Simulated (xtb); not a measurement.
# GFN1-xTB run of CH6O2Sn (SMILES O[CH2][SnH2][OH])

Aim: the energy of CH6O2Sn. 

The results are computed with xtb 6.7.1.

1 further run of the same task is left out (set aside as unsound or not needed).

### 1 Starting point

CH6O2Sn: 10 atoms, total charge 0, spin state singlet. SMILES: `O[CH2][SnH2][OH]`. The shape comes from GFN2-xTB, which is rough for such elements, and wasn't checked as a minimum. This is one conformer, not always the lowest.

Bond lengths: O1–C2 1.406 Å, C2–Sn3 2.189 Å, Sn3–O4 1.963 Å, O1–H5 0.962 Å, C2–H6 1.095 Å, C2–H7 1.096 Å, Sn3–H8 1.691 Å, Sn3–H9 1.668 Å, O4–H10 0.955 Å. Some angles: O1–C2–Sn3 108.0°, C2–Sn3–O4 107.1°, O1–C2–H6 111.5°, O1–C2–H7 111.3°, Sn3–C2–H6 108.3°, Sn3–C2–H7 109.5°, C2–O1–H5 109.0°, C2–Sn3–H8 114.4°, C2–Sn3–H9 115.5°, O4–Sn3–H8 108.4°.

### 2 A single-point energy at GFN1-xTB

The input, detailed.inp:

```
$scc
   guess=sad
$end
```

The input, coord:

```
$coord
     -3.915833783666      0.704830049963     -0.330720969071  o
     -1.369994748570      1.351910069557     -0.728924058052  c
      0.980578886068     -1.498004796252      1.133892366559  sn
      4.519091054430     -0.575138146030      0.506163142481  o
     -4.973721365493      1.970568608237     -1.096324611202  h
     -0.920013163774      3.200874801675      0.085699079752  h
     -0.916649451272      1.408923106737     -2.749778278465  h
      0.516915684130     -4.480257182569      0.083941634456  h
      0.947622062455     -1.436928847904      4.285350830075  h
      5.131985928430     -0.646796560676     -1.189280239272  h
$end
```

Run with:

```console
$ xtb coord --input detailed.inp --gfn 1 --parallel 1 | tee xtb.out
```

What it wrote:

```text
* xtb version 6.7.1
[...]
          :  # basis functions                  34          :
[...]
          :  # electrons                        26          :
[...]
          :  Hamiltonian                  GFN1-xTB          :
[...]
          :  net charge                          0          :
          :  unpaired electrons                  0          :
[...]
   *** convergence criteria satisfied after 10 iterations ***
[...]
         ::                     SUMMARY                     ::
         :::::::::::::::::::::::::::::::::::::::::::::::::::::
         :: total energy             -17.205593393901 Eh    ::
         :: gradient norm              0.019702142775 Eh/a0 ::
         :: HOMO-LUMO gap              5.909717400841 eV    ::
         ::.................................................::
         :: SCC energy               -17.296037326908 Eh    ::
         :: -> electrostatic           0.094297844917 Eh    ::
         :: repulsion energy           0.093063387754 Eh    ::
         :: dispersion energy         -0.002619454747 Eh    ::
         :: halogen bond corr.         0.000000000000 Eh    ::
         :: add. restraining           0.000000000000 Eh    ::
         :: total charge              -0.000000000000 e     ::
         :::::::::::::::::::::::::::::::::::::::::::::::::::::
[...]
        13        2.0000           -0.4324555             -11.7677 (HOMO)
        14                         -0.2152773              -5.8580 (LUMO)
[...]
     #   Z sym  total        # sym  WBO       # sym  WBO       # sym  WBO
 ---------------------------------------------------------------------------
     1   8 o    1.906 --     2 c    0.979     5 h    0.875
     2   6 c    3.921 --     7 h    0.991     6 h    0.990     1 o    0.979
                             3 sn   0.602     8 h    0.140     9 h    0.137
     3  50 sn   2.906 --     4 o    0.953     9 h    0.679     8 h    0.673
                             2 c    0.602
     4   8 o    2.053 --     3 sn   0.953    10 h    0.889
     5   1 h    0.897 --     1 o    0.875
     6   1 h    1.010 --     2 c    0.990
     7   1 h    1.011 --     2 c    0.991
     8   1 h    1.002 --     3 sn   0.673     2 c    0.140     9 h    0.116
     9   1 h    1.000 --     3 sn   0.679     2 c    0.137     8 h    0.116
    10   1 h    0.894 --     4 o    0.889
 ---------------------------------------------------------------------------
[...]
          | TOTAL ENERGY              -17.205593393901 Eh   |
          | GRADIENT NORM               0.019702142775 Eh/α |
          | HOMO-LUMO GAP               5.909717400841 eV   |
           -------------------------------------------------
[...]
```

Standard error:

```text
normal termination of xtb
```

Run time: 0.06 s. Hardware: 1 thread of Intel Xeon at 2.70GHz, shared host.

### 3 Summary of results

At GFN1-xTB:

```
         quantity         value
     total energy  -17.20559 Eh
    dipole moment        3.90 D
      HOMO energy     -11.77 eV
      LUMO energy      -5.86 eV
    HOMO–LUMO gap       5.91 eV
dispersion energy  -6.88 kJ/mol
```

Mulliken charges run from -0.60 on O4 to +0.34 on H5.
